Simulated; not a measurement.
# AgIr3: one candidate structure

Where does AgIr3 go from the start given, Ni3Sn (D0_19) type (P6_3/mmc, No. 194)?

Computed with an electronic-structure code (DFT PBE, scalar-relativistic, plane waves, PAW, unless a step's input says otherwise).

**1. The starting structure**

Symmetry: P6_3/mmc, No. 194, hexagonal system. The conventional cell has a = 5.588 Å, b = 5.588 Å, c = 4.485 Å, α = 90.00°, β = 90.00°, γ = 120.00°. Ag (site symmetry -6m2) has 12 Ir at 2.76 to 2.79 Å as nearest neighbours. Around Ir (site symmetry mm2) lie 4 Ag at 2.76 to 2.79 Å and 8 Ir at 2.76 to 2.80 Å.

Structure file:

```
CELL_PARAMETERS angstrom
5.58814 0.00000 0.00000
-2.79407 4.83947 0.00000
0.00000 0.00000 4.48534
ATOMIC_POSITIONS crystal
Ag 0.33333 0.66667 0.25000
Ag 0.66667 0.33333 0.75000
Ir 0.83300 0.66600 0.25000
Ir 0.16700 0.83300 0.75000
Ir 0.33400 0.16700 0.25000
Ir 0.16700 0.33400 0.75000
Ir 0.83300 0.16700 0.25000
Ir 0.66600 0.83300 0.75000
```

**2. Quick check of gap, pressure and forces**

Input file input.yaml:

```yaml
crystal:
  lattice:
    - [5.5881353617, 0.0, 0.0]
    - [-2.7940676808, 4.839467183, 0.0]
    - [0.0, 0.0, 4.4853408341]
  atoms:
    - { symbol: Ag, position: [0.3333333333, 0.6666666667, 0.25] }
    - { symbol: Ag, position: [0.6666666667, 0.3333333333, 0.75] }
    - { symbol: Ir, position: [0.833, 0.666, 0.25] }
    - { symbol: Ir, position: [0.167, 0.833, 0.75] }
    - { symbol: Ir, position: [0.334, 0.167, 0.25] }
    - { symbol: Ir, position: [0.167, 0.334, 0.75] }
    - { symbol: Ir, position: [0.833, 0.167, 0.25] }
    - { symbol: Ir, position: [0.666, 0.833, 0.75] }
basis:
  ecutwfc: 420
kpoints:
  mp_grid: { grid: [6, 6, 4] }
hamiltonian:
  xc: pbe
scf:
  occupations: { method: gaussian, width: 0.1 }
  lower_state_search: "off"
output:
  forces: true
  stress: true
  eigenvalues: true
```

Run with:

```bash
> dft run input.yaml --threads 1 --pin off --max-ram 2560MiB --backend cpu --events-out ev --progress --plain --runs-dir out
```

Output, shortened:

```text
Warning: RAYON_NUM_THREADS=1 ignored (pool sized by the plan → 1); use --threads N
[...]
Pseudopotentials: kind: paw
Pseudopotential: Ag, paw, valence charge 19, recommended cutoff 420 eV (normal), Ag.paw
Pseudopotential: Ir, paw, valence charge 17, recommended cutoff 420 eV (normal), Ir.paw
Functional definition: PBE
[...]
Crystal: 8 atoms, lattice volume = 121.300 Å³
Basis set: ecut = 420 eV, 2355 PW (Γ), exchange–correlation on 80×80×60 points (8 copies of the dense FFT grid, shifted against one another)
Bands: 84, of which v1, the nominal top of the filled ones, is band 70 counted from 1 (69 counted from 0)
Symmetry: 24 space group operations
Space group: P63/mmc (ITA 194), of the structure as read, at distance tolerance 5.0e-5 Å
[...]
Entropy (-TS):   -0.073762 eV (-9.220 meV/atom)
Fermi energy:    22.504629 eV
[...]
--- Forces (eV/Å), atoms counted from 1 ---
  atom   1  Ag    -0.00000000    -0.00000000     0.00000000
  atom   2  Ag     0.00000000     0.00000000     0.00000000
  atom   3  Ir     0.00000000     0.15206476     0.00000000
  atom   4  Ir    -0.13169194     0.07603238     0.00000000
  atom   5  Ir    -0.13169194    -0.07603238     0.00000000
  atom   6  Ir    -0.00000000    -0.15206476     0.00000000
  atom   7  Ir     0.13169194    -0.07603238     0.00000000
  atom   8  Ir     0.13169194     0.07603238     0.00000000
[...]
--- Stress (GPa, compression-positive) ---
       -0.538565      -0.000000       0.000000
       -0.000000      -0.538565       0.000000
        0.000000       0.000000       3.319564
  P = ⅓ Tr σ = 0.7475 GPa (7.475 kbar)
--- Band table (eV; the first three rows and the last of 21) ---
[...]
```

Run time: 8.4 s. Hardware: 1 thread of Intel Xeon Platinum 8488C (Sapphire Rapids), shared host; peak memory 0.52 GiB.

From the probe: pressure 0.7 GPa, largest force 0.15 eV/Å, gap on this mesh none (metal). The gap decides the next run's mesh: 12×12×8 points.

(Continued in part 2 of 3.)
